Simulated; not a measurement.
# ZnO4: what a guessed cell relaxes into, part 3 of 4

Where does this trial cell of ZnO4 go when cell and atoms are let free?

DFT PBE, scalar-relativistic, plane waves, PAW.

### 5 Relaxation on the finer mesh

The end of the coarse run is made exact in the group found at a tolerance of 0.06 Å and reduced to its primitive cell.

input.yaml reads:

```yaml
crystal:
  lattice:
    - [-2.0112546687, 2.0112546687, 3.4521128609]
    - [2.0112546687, -2.0112546687, 3.4521128609]
    - [2.0112546687, 2.0112546687, -3.4521128609]
  atoms:
    - { symbol: Zn, position: [0.0, 0.0, 0.0], spin: 0.21 }
    - { symbol: O, position: [0.295218103, 0.295218103, 0.0], spin: 1.46 }
    - { symbol: O, position: [0.704781897, 0.704781897, 0.0], spin: 1.46 }
    - { symbol: O, position: [0.5, 0.0, 0.5], spin: 1.46 }
    - { symbol: O, position: [0.0, 0.5, 0.5], spin: 1.46 }
basis:
  ecutwfc: 420
kpoints:
  mp_grid: { grid: [14, 14, 14] }
hamiltonian:
  xc: pbe
scf:
  occupations: { method: gaussian, width: 0.1 }
output:
  forces: true
  stress: true
  eigenvalues: true
  populations: true
magnetization:
  spin_polarized: true
relax:
  adjacent_minimum: "off"
  f_tol: 0.01
  max_steps: 80
  cell: { stress_tol: 0.05 }
```

Command:

```
dft run input.yaml --threads 1 --pin off --max-ram 2560MiB --backend cpu --events-out ev --progress --plain --runs-dir out
```

What it wrote:

```text
Warning: RAYON_NUM_THREADS=1 ignored (pool sized by the plan → 1); use --threads N
Engine: dft, x86_64-unknown-linux-gnu
Pseudopotentials: kind: paw
Pseudopotential: Zn, paw, valence charge 12, recommended cutoff 420 eV (normal), Zn.paw
Pseudopotential: O, paw, valence charge 6, recommended cutoff 420 eV (normal), O.paw
Functional definition: PBE
  parameter kappa = 0.804
  parameter beta = 0.06672455060314922
  exchange = pbe_x(kappa = kappa, mu = beta*pi^2/3)
  correlation = pbe_c(beta = beta)
Crystal: 5 atoms, lattice volume = 55.857 Å³
Basis set: ecut = 420 eV, 1079 PW (Γ), exchange–correlation on 60×60×60 points (8 copies of the dense FFT grid, shifted against one another)
Bands: 27, of which v1, the nominal top of the filled ones, is band 18 counted from 1 (17 counted from 0)
Symmetry: 16 space group operations
Space group: I4/mmm (ITA 139), of the structure as read, at distance tolerance 3.8e-5 Å
Magnetic group: BNS 139.531 (UNI 1191), of the structure as read, at distance tolerance 3.8e-5 Å
k-points: 244 of 2744
Non-local potential: Zn, projectors of the file, l = 0: 2, l = 1: 2, l = 2: 3, l = 3: 1
Non-local potential: O, projectors of the file, l = 0: 2, l = 1: 2, l = 2: 1
PAW form: soft (Blöchl's): semilocal exchange-correlation on the pseudo side does not see the compensation charge
PAW one-centre angular grid: Zn, 590 points (default); XC on 64 Gauss nodes
PAW one-centre angular grid: O, 110 points (default); XC on 64 Gauss nodes
Initial density: superposition of atomic densities (chi_scale 0.1, normalization cell, long waves kept (reshape's long-wave potential 0.02 eV rms))
Starting moments: Σ|m| = 6.05 μB on 5 of 5 sites
Initial wavefunctions: pseudopotential atomic-orbital guess
Functional: x = pbe(κ = 0.804, μ = 0.2195149727645171), c = pbe(β = 0.06672455060314922)
SCF iter   1: F=—  HF=-5574.852445 eV  |F-HF|=—  |Δ(HF+E_count)|=         —  Δρ=7.62e-2 (↑2.87e-2 ↓7.62e-2)  dr2=3.74e0  dr2_m=8.53e-1  M=6.000 μB ∫|m|=6.047 μB  β_m=0.30  ethr=3.10e-3  ⟨swp⟩=5.3  Hψ=54101  notcnv=0
preconditioner: auto → Kerker (q_TF=auto, 2.536 Å⁻¹)  [metal: Δε(μ)=0.005 eV  Ē_g=15.832 eV  σ=0.100 eV  W_gap=0.03  n_scr=14 (ndim 8)  ℏωp=29.8 eV  f_vac=0.003  D(μ)=1.82/eV (n_scr^D=14)]
spin=Collinear: Kerker preconditioning applied to the charge; magnetization (m = ρ↑ − ρ↓) channel mixes plain (no charge-response kernel on spin).
SCF iter   2: F=—  HF=-5574.608599 eV  |F-HF|=—  |Δ(HF+E_count)|=   2.44e-1  Δρ=3.42e-2 (↑2.23e-2 ↓3.42e-2)  dr2=5.35e-1  dr2_m=2.34e-1  M=6.000 μB ∫|m|=6.046 μB  β_m=0.30  ethr=3.10e-3  ⟨swp⟩=2.3  Hψ=26893  notcnv=0  defer=1486
SCF iter   3: F=—  HF=-5574.630102 eV  |F-HF|=—  |Δ(HF+E_count)|=   2.15e-2  Δρ=2.41e-2 (↑1.59e-2 ↓2.41e-2)  dr2=2.00e-1  dr2_m=1.50e-1  M=6.000 μB ∫|m|=6.056 μB  β_m=0.30  ethr=1.49e-3  ⟨swp⟩=2.0  Hψ=19747  notcnv=0  defer=1489
SCF iter   4: F=—  HF=-5574.638744 eV  |F-HF|=—  |Δ(HF+E_count)|=   8.64e-3  Δρ=1.44e-2 (↑1.27e-2 ↓1.44e-2)  dr2=2.32e-2  dr2_m=8.50e-2  M=6.000 μB ∫|m|=6.060 μB  β_m=1.00  ethr=5.56e-4  ⟨swp⟩=2.9  Hψ=19328  notcnv=0  defer=1490
SCF iter   5: F=—  HF=-5574.665084 eV  |F-HF|=—  |Δ(HF+E_count)|=   2.63e-2  Δρ=3.52e-3 (↑2.44e-3 ↓3.52e-3)  dr2=7.73e-3  dr2_m=3.26e-3  M=6.000 μB ∫|m|=6.080 μB  β_m=0.30  ethr=6.44e-5  ⟨swp⟩=2.0  Hψ=28773  notcnv=0  defer=1484
SCF iter   6: F=—  HF=-5574.685825 eV  |F-HF|=—  |Δ(HF+E_count)|=   2.07e-2  Δρ=3.84e-3 (↑2.64e-3 ↓3.84e-3)  dr2=6.26e-3  dr2_m=2.87e-3  M=5.999 μB ∫|m|=6.080 μB  β_m=0.30  ethr=2.15e-5  ⟨swp⟩=2.4  Hψ=20997  notcnv=0  defer=1484
Mixer restart at iter 6: flushing history
spin-set hold released at iteration 6 (site moments contracting): the magnetisation degrees of freedom join the quasi-Newton model from the next iteration; the mixer history was flushed
SCF iter   7: F=—  HF=-5574.694265 eV  |F-HF|=—  |Δ(HF+E_count)|=   8.44e-3  Δρ=2.90e-3 (↑2.03e-3 ↓2.90e-3)  dr2=3.74e-3  dr2_m=1.59e-3  M=6.000 μB ∫|m|=6.082 μB  β_m=0.65  ethr=1.74e-5  ⟨swp⟩=1.0  Hψ=13793  notcnv=0  defer=1484
SCF iter   8: F=—  HF=-5574.703977 eV  |F-HF|=—  |Δ(HF+E_count)|=   9.71e-3  Δρ=3.51e-3 (↑7.23e-4 ↓3.51e-3)  dr2=9.22e-3  dr2_m=1.23e-3  M=6.000 μB ∫|m|=6.087 μB  β_m=0.48  ethr=1.04e-5  ⟨swp⟩=2.2  Hψ=20177  notcnv=0  defer=1484
SCF iter   9: F=—  HF=-5574.703040 eV  |F-HF|=—  |Δ(HF+E_count)|=   9.37e-4  Δρ=8.31e-4 (↑2.74e-4 ↓8.31e-4)  dr2=3.04e-4  dr2_m=1.19e-4  M=6.000 μB ∫|m|=6.088 μB  β_m=0.74  ethr=1.04e-5  ⟨swp⟩=2.1  Hψ=20045  notcnv=0  defer=1484
SCF iter  10: F=—  HF=-5574.703179 eV  |F-HF|=—  |Δ(HF+E_count)|=   1.39e-4  Δρ=4.12e-4 (↑2.16e-4 ↓4.12e-4)  dr2=1.26e-4  dr2_m=2.01e-5  M=6.000 μB ∫|m|=6.088 μB  β_m=0.73  ethr=8.45e-7  ⟨swp⟩=2.0  Hψ=17705  notcnv=0  defer=1484
SCF iter  11: F=—  HF=-5574.703157 eV  |F-HF|=—  |Δ(HF+E_count)|=   2.18e-5  Δρ=1.26e-4 (↑1.06e-4 ↓1.26e-4)  dr2=4.71e-5  dr2_m=2.15e-7  M=6.000 μB ∫|m|=6.088 μB  β_m=0.75  ethr=3.51e-7  ⟨swp⟩=2.0  Hψ=18379  notcnv=0  defer=1484
SCF iter  12: F=—  HF=-5574.703193 eV  |F-HF|=—  |Δ(HF+E_count)|=   3.61e-5  Δρ=9.87e-5 (↑4.60e-5 ↓9.87e-5)  dr2=6.46e-6  dr2_m=1.37e-6  M=6.000 μB ∫|m|=6.088 μB  β_m=0.88  ethr=1.31e-7  ⟨swp⟩=2.3  Hψ=14963  notcnv=0  defer=1484
SCF iter  13: F=—  HF=-5574.703197 eV  |F-HF|=—  |Δ(HF+E_count)|=   3.98e-6  Δρ=3.13e-5 (↑2.01e-5 ↓3.13e-5)  dr2=1.40e-6  dr2_m=9.17e-8  M=6.000 μB ∫|m|=6.088 μB  β_m=0.92  ethr=1.79e-8  ⟨swp⟩=2.6  Hψ=19027  notcnv=0  defer=1484
SCF iter  14: F=—  HF=-5574.703198 eV  |F-HF|=—  |Δ(HF+E_count)|=   7.23e-7  Δρ=1.02e-5 (↑6.15e-6 ↓1.02e-5)  dr2=1.18e-7  dr2_m=1.09e-8  M=6.000 μB ∫|m|=6.088 μB  β_m=0.96  ethr=3.88e-9  ⟨swp⟩=2.1  Hψ=19249  notcnv=0  defer=1484
SCF iter  15: F=-5574.703198 eV  HF=-5574.703198 eV  |F-HF|=3.32e-9  |Δ(HF+E_count)|=   9.81e-8  Δρ=3.41e-6 (↑3.41e-6 ↓3.10e-6)  dr2=1.44e-8  dr2_m=7.18e-10  M=6.000 μB ∫|m|=6.088 μB  ethr=2.78e-10  ⟨swp⟩=8.4  Hψ=52606  notcnv=0
SCF 1 converged in 15 iterations: F = -5574.703198 eV  dr2 = 1.44e-8
relax step   1: F+E_penalty+E_count = -5574.70319823 eV  Δ(F+E_penalty+E_count) = +0.000e0 eV  max|allowed force component| = 1.370e-2 eV/Å  Δτ_max = 0.0000 Å  P = +0.059 GPa  Ω = 55.857 Å³  (15 SCF iters, dr2 threshold 1.00e-7 eV, accepted)
Crystal: 5 atoms, lattice volume = 55.796 Å³
Initial density: handed on by an earlier stage of this run
Starting moments: Σ|m| = 6.05 μB on 5 of 5 sites; this step starts from the density that it was given
Initial wavefunctions: those handed on with the density
iter 1 solved again at ethr=1.58e-7 eV; its pass at ethr=3.10e-3 eV (dr2=5.69e-5 eV) is discarded
SCF iter   1: F=—  HF=-5574.703985 eV  |F-HF|=—  |Δ(HF+E_count)|=         —  Δρ=6.05e-4 (↑2.71e-4 ↓6.05e-4)  dr2=5.44e-5  dr2_m=8.84e-5  M=6.000 μB ∫|m|=6.088 μB  β_m=0.30  ethr=1.58e-7  ⟨swp⟩=2.0  Hψ=61695  notcnv=0
preconditioner: auto → Kerker (q_TF=auto, 2.536 Å⁻¹)  [metal: Δε(μ)=0.003 eV  Ē_g=15.496 eV  σ=0.100 eV  W_gap=0.02  n_scr=14 (ndim 8)  ℏωp=29.8 eV  f_vac=0.006  D(μ)=1.96/eV (n_scr^D=14)]
spin=Collinear: Kerker preconditioning applied to the charge; magnetization (m = ρ↑ − ρ↓) channel mixes plain (no charge-response kernel on spin).
SCF iter   2: F=—  HF=-5574.704014 eV  |F-HF|=—  |Δ(HF+E_count)|=   2.86e-5  Δρ=4.13e-4 (↑2.16e-4 ↓4.13e-4)  dr2=1.33e-5  dr2_m=4.53e-5  M=6.000 μB ∫|m|=6.088 μB  β_m=0.52  ethr=1.51e-7  ⟨swp⟩=1.0  Hψ=13176  notcnv=0
SCF iter   3: F=—  HF=-5574.704046 eV  |F-HF|=—  |Δ(HF+E_count)|=   3.17e-5  Δρ=2.77e-4 (↑9.51e-5 ↓2.77e-4)  dr2=3.79e-5  dr2_m=1.42e-5  M=6.000 μB ∫|m|=6.088 μB  β_m=0.54  ethr=3.70e-8  ⟨swp⟩=2.0  Hψ=21914  notcnv=0
SCF iter   4: F=-5574.704049 eV  HF=-5574.704050 eV  |F-HF|=2.66e-7  |Δ(HF+E_count)|=   3.95e-6  Δρ=2.38e-5 (↑1.65e-5 ↓2.38e-5)  dr2=3.48e-7  dr2_m=7.13e-8  M=6.000 μB ∫|m|=6.088 μB  ethr=1.39e-9  ⟨swp⟩=2.9  Hψ=47309  notcnv=0
SCF 2 converged in 4 iterations: F = -5574.704049 eV  dr2 = 3.48e-7
relax step   2: F+E_penalty+E_count = -5574.70404949 eV  Δ(F+E_penalty+E_count) = -8.513e-4 eV  max|allowed force component| = 2.046e-2 eV/Å  Δτ_max = 0.0039 Å  P = +0.087 GPa  Ω = 55.796 Å³  energy of the carried Pulay correction = +3.817e-4 eV  (4 SCF iters, dr2 threshold 5.00e-7 eV, accepted)
Crystal: 5 atoms, lattice volume = 55.904 Å³
Basis set: ecut = 420 eV, 1111 PW (Γ), exchange–correlation on 60×60×60 points (8 copies of the dense FFT grid, shifted against one another)
iter 1 solved again at ethr=9.82e-6 eV; its pass at ethr=3.10e-3 eV (dr2=3.54e-3 eV) is discarded
SCF iter   1: F=—  HF=-5574.704164 eV  |F-HF|=—  |Δ(HF+E_count)|=         —  Δρ=2.36e-3 (↑2.87e-4 ↓2.36e-3)  dr2=3.51e-3  dr2_m=8.26e-4  M=6.000 μB ∫|m|=6.088 μB  β_m=0.30  ethr=9.82e-6  ⟨swp⟩=2.0  Hψ=67143  notcnv=0
preconditioner: auto → Kerker (q_TF=auto, 2.535 Å⁻¹)  [metal: Δε(μ)=0.002 eV  Ē_g=15.482 eV  σ=0.100 eV  W_gap=0.01  n_scr=14 (ndim 8)  ℏωp=29.8 eV  f_vac=0.006  D(μ)=2.00/eV (n_scr^D=14)]
spin=Collinear: Kerker preconditioning applied to the charge; magnetization (m = ρ↑ − ρ↓) channel mixes plain (no charge-response kernel on spin).
SCF iter   2: F=—  HF=-5574.703971 eV  |F-HF|=—  |Δ(HF+E_count)|=   1.93e-4  Δρ=4.58e-4 (↑4.54e-4 ↓4.58e-4)  dr2=1.65e-4  dr2_m=3.19e-5  M=6.000 μB ∫|m|=6.089 μB  β_m=0.29  ethr=9.74e-6  ⟨swp⟩=1.0  Hψ=13177  notcnv=0
SCF iter   3: F=—  HF=-5574.703973 eV  |F-HF|=—  |Δ(HF+E_count)|=   1.90e-6  Δρ=4.80e-4 (↑2.71e-4 ↓4.80e-4)  dr2=8.03e-5  dr2_m=5.71e-5  M=6.000 μB ∫|m|=6.089 μB  β_m=0.56  ethr=4.58e-7  ⟨swp⟩=1.5  Hψ=14955  notcnv=0
SCF iter   4: F=—  HF=-5574.703994 eV  |F-HF|=—  |Δ(HF+E_count)|=   2.11e-5  Δρ=1.64e-4 (↑1.09e-4 ↓1.64e-4)  dr2=1.23e-5  dr2_m=5.71e-6  M=6.000 μB ∫|m|=6.089 μB  β_m=0.49  ethr=2.23e-7  ⟨swp⟩=1.8  Hψ=18273  notcnv=0
SCF iter   5: F=—  HF=-5574.703995 eV  |F-HF|=—  |Δ(HF+E_count)|=   7.25e-7  Δρ=4.32e-5 (↑3.44e-5 ↓4.32e-5)  dr2=1.56e-6  dr2_m=1.86e-7  M=6.000 μB ∫|m|=6.089 μB  β_m=0.56  ethr=3.42e-8  ⟨swp⟩=2.2  Hψ=20670  notcnv=0
SCF iter   6: F=-5574.703995 eV  HF=-5574.703995 eV  |F-HF|=6.32e-8  |Δ(HF+E_count)|=   2.46e-8  Δρ=1.66e-5 (↑9.44e-6 ↓1.66e-5)  dr2=1.51e-7  dr2_m=4.40e-8  M=6.000 μB ∫|m|=6.089 μB  ethr=9.24e-10  ⟨swp⟩=5.0  Hψ=52824  notcnv=0
SCF 3 converged in 6 iterations: F = -5574.703995 eV  dr2 = 1.51e-7
relax step   3: F+E_penalty+E_count = -5574.70399465 eV  Δ(F+E_penalty+E_count) = +5.484e-5 eV  max|allowed force component| = 2.347e-4 eV/Å  Δτ_max = 0.0013 Å  P = -0.114 GPa  Ω = 55.904 Å³  energy of the carried Pulay correction = -2.934e-4 eV  (6 SCF iters, dr2 threshold 3.33e-7 eV, accepted)
[... 12 lines left out ...]
relax step   4: F+E_penalty+E_count = -5574.70486323 eV  Δ(F+E_penalty+E_count) = -8.686e-4 eV  max|allowed force component| = 8.433e-3 eV/Å  Δτ_max = 0.0002 Å  P = +0.137 GPa  Ω = 55.763 Å³  energy of the carried Pulay correction = +5.864e-4 eV  (6 SCF iters, dr2 threshold 4.28e-8 eV, rejected (line search))
[... 14 lines left out ...]
relax step   5: F+E_penalty+E_count = -5574.70436086 eV  Δ(F+E_penalty+E_count) = -3.662e-4 eV  max|allowed force component| = 6.493e-4 eV/Å  Δτ_max = 0.0003 Å  P = -0.023 GPa  Ω = 55.850 Å³  energy of the carried Pulay correction = +4.712e-5 eV  (9 SCF iters, accepted)
[... 12 lines left out ...]
relax step   6: F+E_penalty+E_count = -5574.70443956 eV  Δ(F+E_penalty+E_count) = -7.870e-5 eV  max|allowed force component| = 5.019e-4 eV/Å  Δτ_max = 0.0000 Å  P = -0.022 GPa  Ω = 55.850 Å³  stress off target by 9.49e-2 GPa  SCF on the basis re-selected at this cell (its energy is not comparable with the rows above)  (8 SCF iters)
[... 11 lines left out ...]
relax step   7: F+E_penalty+E_count = -5574.70464148 eV  Δ(F+E_penalty+E_count) = -2.019e-4 eV  max|allowed force component| = 1.029e-3 eV/Å  Δτ_max = 0.0011 Å  P = +0.002 GPa  Ω = 55.823 Å³  energy of the carried Pulay correction = +1.786e-4 eV  (5 SCF iters, dr2 threshold 2.25e-8 eV, accepted)
iter 1 solved again at ethr=1.05e-7 eV; its pass at ethr=3.10e-3 eV (dr2=3.78e-5 eV) is discarded
SCF iter   1: F=—  HF=-5574.704449 eV  |F-HF|=—  |Δ(HF+E_count)|=         —  Δρ=8.62e-6 (↑8.62e-6 ↓6.79e-6)  dr2=2.93e-8  dr2_m=7.46e-9  M=6.000 μB ∫|m|=6.088 μB  β_m=0.30  ethr=1.05e-7  ⟨swp⟩=2.9  Hψ=90043  notcnv=0
preconditioner: auto → Kerker (q_TF=auto, 2.536 Å⁻¹)  [metal: Δε(μ)=0.003 eV  Ē_g=15.491 eV  σ=0.100 eV  W_gap=0.02  n_scr=14 (ndim 8)  ℏωp=29.8 eV  f_vac=0.006  D(μ)=1.98/eV (n_scr^D=14)]
spin=Collinear: Kerker preconditioning applied to the charge; magnetization (m = ρ↑ − ρ↓) channel mixes plain (no charge-response kernel on spin).
SCF iter   2: F=—  HF=-5574.704449 eV  |F-HF|=—  |Δ(HF+E_count)|=   2.58e-8  Δρ=6.14e-6 (↑6.14e-6 ↓3.82e-6)  dr2=1.59e-8  dr2_m=3.32e-9  M=6.000 μB ∫|m|=6.088 μB  β_m=0.51  ethr=8.14e-11  ⟨swp⟩=2.1  Hψ=20820  notcnv=0
SCF iter   3: F=—  HF=-5574.704449 eV  |F-HF|=—  |Δ(HF+E_count)|=   1.98e-8  Δρ=3.98e-6 (↑2.59e-6 ↓3.98e-6)  dr2=9.09e-9  dr2_m=2.15e-9  M=6.000 μB ∫|m|=6.088 μB  β_m=0.53  ethr=4.41e-11  ⟨swp⟩=2.0  Hψ=21977  notcnv=0
SCF iter   4: F=—  HF=-5574.704449 eV  |F-HF|=—  |Δ(HF+E_count)|=   3.17e-9  Δρ=1.44e-6 (↑7.05e-7 ↓1.44e-6)  dr2=2.30e-9  dr2_m=1.94e-10  M=6.000 μB ∫|m|=6.088 μB  β_m=0.53  ethr=2.52e-11  ⟨swp⟩=2.4  Hψ=22044  notcnv=0
SCF iter   5: F=—  HF=-5574.704449 eV  |F-HF|=—  |Δ(HF+E_count)|=  1.31e-10  Δρ=1.17e-6 (↑5.29e-7 ↓1.17e-6)  dr2=6.84e-10  dr2_m=1.73e-10  M=6.000 μB ∫|m|=6.088 μB  β_m=0.65  ethr=6.39e-12  ⟨swp⟩=2.6  Hψ=18769  notcnv=0
SCF iter   6: F=—  HF=-5574.704449 eV  |F-HF|=—  |Δ(HF+E_count)|=  1.48e-10  Δρ=4.44e-7 (↑2.42e-7 ↓4.44e-7)  dr2=1.40e-10  dr2_m=2.51e-11  M=6.000 μB ∫|m|=6.088 μB  β_m=0.71  ethr=1.90e-12  ⟨swp⟩=2.1  Hψ=20842  notcnv=0
SCF iter   7: F=-5574.704449 eV  HF=-5574.704449 eV  |F-HF|=5.46e-12  |Δ(HF+E_count)|=  3.91e-11  Δρ=1.93e-7 (↑7.22e-8 ↓1.93e-7)  dr2=1.81e-11  dr2_m=4.41e-12  M=6.000 μB ∫|m|=6.088 μB  ethr=1.00e-12  ⟨swp⟩=3.1  Hψ=32914  notcnv=0
SCF 8 converged in 7 iterations: F = -5574.704449 eV  dr2 = 1.81e-11
relax step   8: F+E_penalty+E_count = -5574.70444865 eV  Δ(F+E_penalty+E_count) = +1.928e-4 eV  max|allowed force component| = 1.068e-3 eV/Å  Δτ_max = 0.0000 Å  P = -0.003 GPa  Ω = 55.823 Å³  stress off target by 1.42e-2 GPa  SCF on the basis re-selected at this cell (its energy is not comparable with the rows above)  (7 SCF iters)
basis re-selected at this cell: Δ(F+E_penalty+E_count) = +1.928e-4 eV, ΔP = -0.005 GPa vs the last step (what re-selecting the basis moved, of the pressure what is left beyond the Pulay correction that the steps carried, after the strain that the cell walked since its last selection, with what the two solves' SCF thresholds leave and, on support functions, any second-order correction that the steps lacked; it is no measure of the basis error at this ecutwfc). This SCF's stress stands 1.42e-2 GPa from its target on what of the cell is left free (relax.cell.stress_tol is 5.00e-2 GPa) and its largest allowed force component is 1.07e-3 eV/Å (relax.f_tol is 1.00e-2 eV/Å): within both
SCF converged after 7 iterations
Magnetization: 6.0000 μB (21.0000 up, 15.0000 down)
Absolute magnetization: 6.0965 μB (∫|ρ↑−ρ↓|, with the PAW one-centre terms)
Spin contamination: 0.0262 ħ² per cell (⟨S²⟩ above its minimum at these occupations)
Per-site moments (μB) at R_I (Å): [(0.19202911928155875, 0.8331272541381451), (1.4450300146886879, 0.8348990104501177), (1.445030014688687, 0.8348990104501169), (1.2148087936619958, 0.8331272541381451), (1.2148087936619965, 0.8331272541381451)]
Free energy (F): -5574.704449 eV
Harris-Foulkes:  -5574.704449 eV  (|F-HF|=5.46e-12)
Internal energy: -5574.694547 eV  (E = F + TS)
E sigma→0 (E₀):  -5574.699498 eV
Entropy (-TS):   -0.009902 eV (-1.980 meV/atom)
Fermi energy:    3.647115 eV
--- Per-component energies (eV) ---
  E_band       = -96.036688
  E_kinetic    = 803.051693
  E_local      = -3047.028543  (includes V_loc(G=0)·N_el)
  E_nonlocal   = 812.241223
  E_hartree    = 1142.700806
  E_xc         = -422.044964
  E_vxc        = -414.775765  (∫ρ·V_xc dr)
  E_paw        = -2456.193500  (= ΣΔE_a)
  E_vpaw       = -534.935375  (= ΣTr[D̂ρ^β])
  E_aug_tail   = 0.008562  (compensation charges beyond the density's cutoff)
  E_ewald      = -2407.429823
  E_smearing   = -0.009902  (= −TS)
  E_closure    = 0.000000  (closes the sum)
  Σ components = -5574.704449   (vs F -5574.704449, Δ=0.00e0)
--- Forces (eV/Å), atoms counted from 1 ---
  atom   1  Zn     0.00000000     0.00000000     0.00000000
  atom   2  O      0.00000000    -0.00000000     0.00106797
  atom   3  O      0.00000000    -0.00000000    -0.00106797
  atom   4  O      0.00000000     0.00000000    -0.00000000
  atom   5  O      0.00000000     0.00000000     0.00000000
  max |Σ_I F_I| component: 6.94e-18 eV/Å
--- Stress (GPa, compression-positive) ---
        0.002979       0.000000       0.000000
        0.000000       0.002979       0.000000
        0.000000      -0.000000      -0.014207
  P = ⅓ Tr σ = -0.0027 GPa (-0.027 kbar)
--- Band table (eV; the first three rows and the last of 488) ---
  k-point 0 ↑: bands = ["-15.6932", "-13.7800", "-13.7480", "-13.2866", "-2.0836", "-1.7387", "-1.7387", "-1.4259", "-1.0895", "-0.5621", "-0.5621", "-0.4653", "0.5669", "0.5669", "0.7770", "0.7770", "1.0860", "1.0971", "2.6485", "2.7915", "2.7915", "9.4331", "16.0078", "18.5121", "18.6738", "18.6738", "18.6793"]
  k-point 1 ↑: bands = ["-15.6531", "-13.7923", "-13.7618", "-13.2994", "-2.1076", "-1.7755", "-1.7275", "-1.4768", "-1.3936", "-0.7359", "-0.4434", "-0.2438", "0.5130", "0.5810", "0.6711", "0.8390", "1.3180", "1.3223", "2.6260", "2.6808", "2.7811", "9.6066", "16.0792", "18.2152", "18.2601", "18.4846", "19.2993"]
  k-point 2 ↑: bands = ["-15.5353", "-13.8264", "-13.8000", "-13.3405", "-2.1866", "-1.8782", "-1.8141", "-1.7030", "-1.6216", "-1.0957", "-0.3630", "0.1845", "0.3425", "0.4423", "1.0046", "1.0052", "1.6717", "1.7321", "2.4092", "2.5630", "2.7523", "10.0863", "16.2572", "17.6802", "17.9233", "17.9619", "19.3871"]
  k-point 243 ↓: bands = ["-12.6938", "-11.7774", "-11.6485", "-11.1267", "-1.5273", "-1.3340", "-1.3340", "-1.2713", "-0.6820", "-0.0221", "-0.0221", "2.6318", "2.7897", "3.0769", "3.0769", "3.3657", "4.0953", "4.6174", "4.6174", "5.2775", "5.2775", "10.8533", "16.6167", "18.0310", "19.6938", "19.6938", "20.7834"]
--- Relaxed structure (6 steps of the walk, 5 accepted, 2 SCFs on fresh bases) ---
  F+E_penalty+E_count = -5574.70444865 eV   max|allowed force component| = 1.068e-3 eV/Å   (the final SCF, on the basis selected at the relaxed cell)
  cell:  # Å, volume = 55.8227 Å³
    - [-2.0197024342742913, 2.0197024342742913, 3.4211804565204016]
    - [2.0197024342742913, -2.0197024342742913, 3.4211804565204016]
    - [2.0197024342742913, 2.0197024342742913, -3.4211804565204016]
  atoms:
    - { symbol: Zn, position: [-5.025106495285752e-20, -5.0251064952857594e-20, -4.640130807542376e-35] }
    - { symbol: O, position: [0.29580398152247017, 0.29580398152247017, -1.9991482682171634e-35] }
    - { symbol: O, position: [0.70419601847753, 0.70419601847753, 3.5302742447085564e-37] }
    - { symbol: O, position: [0.5, -5.025106495285757e-20, 0.5] }
    - { symbol: O, position: [-5.0251064952857534e-20, 0.5, 0.5] }
--- Löwdin populations: 5 sites ---
  site symbol       q [e]    m [muB]
     0     Zn     10.3574     0.1177
     1      O      6.2810     1.6112
     2      O      6.2810     1.6112
     3      O      6.4726     1.3472
     4      O      6.4726     1.3472
  spilling = 0.003757 (of n_electrons = 36.000000)
```

It took 11 min on 1 thread of AMD EPYC (Zen 3), shared host; peak memory 0.77 GiB.

Relaxation path:

```
step  energy from step 1 (eV/cell)  largest force component (eV/Å)  pressure (GPa)  volume (Å³)
   1                        0.0000                          0.0137            0.06        55.86
   2                       -0.0009                          0.0205            0.09        55.80
   3                       -0.0008                          0.0002           -0.11        55.90
   4                       -0.0017                          0.0084            0.14        55.76
   5                       -0.0012                          0.0006           -0.02        55.85
   6                       -0.0012                          0.0005           -0.02        55.85
   7                       -0.0014                          0.0010            0.00        55.82
   8                       -0.0013                          0.0011            0.00        55.82
```

Step 1 is the start. Steps 6, 8 each repeat the geometry before them on a plane-wave basis chosen anew, so the energy can jump there without any move. Step 4 was tried and not accepted.

Lengths and angles in the start's conventional setting:

|  | before | after | change |
| --- | --- | --- | --- |
| a (Å) | 4.023 | 4.039 | +0.4 % |
| b (Å) | 4.023 | 4.039 | +0.4 % |
| c (Å) | 6.904 | 6.842 | -0.9 % |
| volume (Å³/atom) | 11.17 | 11.16 | -0.1 % |
| shortest distance (Å) | 2.011 | 2.020 | +0.4 % |
| space group (0.01 Å) | I4/mmm | I4/mmm | same |

The run keeps the 16 symmetry operations of the start, so it could not have lowered the symmetry.

By site:

```
atom  moment in the atom's sphere (μB)  Löwdin electrons
 Zn1                              0.19             10.36
  O2                              1.45              6.28
  O3                              1.45              6.28
  O4                              1.21              6.47
  O5                              1.21              6.47
```

(Part 3 of 4 ends here.)
